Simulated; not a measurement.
Set up this calculation, as the native input.

- Task: relaxation of cell and atoms
- Functional: PBE
- Potentials or basis: built-in PAW
- Cutoff: 420 eV (not typed: the program's choice for these potentials)
- k mesh: 6 × 6 × 6
- Occupations: fermi-dirac, width 0.05 eV
- Spin: no spin polarisation
- Target pressure: 20 GPa
- Target pressure (GPa): 20

The system is RbGeN.

```
Rb Ge N
1.0
    -2.53485    2.53485    6.38172
     2.53485   -2.53485    6.38172
     2.53485    2.53485   -6.38172
Rb Ge N
2 2 2
Direct
  0.55039 0.55039 0.00000
  0.30039 0.80039 0.50000
  0.02994 0.02994 0.00000
  0.77994 0.27994 0.50000
  0.16558 0.16558 0.00000
  0.91558 0.41558 0.50000
```

The cell was built by a generator and needn't be a form met in nature.

One way to write it, as run:

input.yaml

```yaml
crystal:
  lattice:
    - [-2.53485, 2.53485, 6.38172]
    - [2.53485, -2.53485, 6.38172]
    - [2.53485, 2.53485, -6.38172]
  atoms:
    - { symbol: Rb, position: [0.55039, 0.55039, 0.0] }
    - { symbol: Rb, position: [0.30039, 0.80039, 0.5] }
    - { symbol: Ge, position: [0.02994, 0.02994, 0.0] }
    - { symbol: Ge, position: [0.77994, 0.27994, 0.5] }
    - { symbol: "N", position: [0.16558, 0.16558, 0.0] }
    - { symbol: "N", position: [0.91558, 0.41558, 0.5] }
hamiltonian:
  xc: pbe
  pseudopotentials: { kind: paw }
kpoints:
  mp_grid: { grid: [6, 6, 6] }
scf:
  occupations: { method: fermi_dirac, width: 0.05 }
output:
  forces: true
  stress: true
  eigenvalues: true
  write_density: true
  write_potential: true
  elf: true
  volumetric_format: npy
relax:
  f_tol: 0.01
  max_steps: 40
  cell: { stress_tol: 0.05, p_target: 20.0 }
```

Potentials or basis: built-in PAW.

Run with:

```bash
$ dft run input.yaml --threads 2 --pin off --max-ram 5632MiB --backend cpu --events-out ev --progress --plain --runs-dir out
```

Results of the run:

- Relaxed volume: 16.59 Å³/atom
- Relaxed cell: a = 6.386 Å, b = 6.386 Å, c = 6.386 Å, α = 141.64°, β = 141.64°, γ = 55.37°
- Space group after relaxing (to 0.05 Å): I4_1md (No. 109)
- Energy change on relaxing (the enthalpy is what falls): +393.8 meV/atom
- Ionic steps: 11
- Pressure after relaxing: 20.0 GPa
- Band gap on the k mesh: 0.64 eV, indirect (least direct gap 0.90 eV)

Caveat: the volume moved by over 15 %; the plane-wave basis is chosen anew once the cell has moved, so the energies of steps on either side of that aren't comparable.

Wall time 84 s on 2 threads of AMD EPYC 7R13 Processor (Zen 3), with other jobs on the host, peak memory 0.56 GiB.
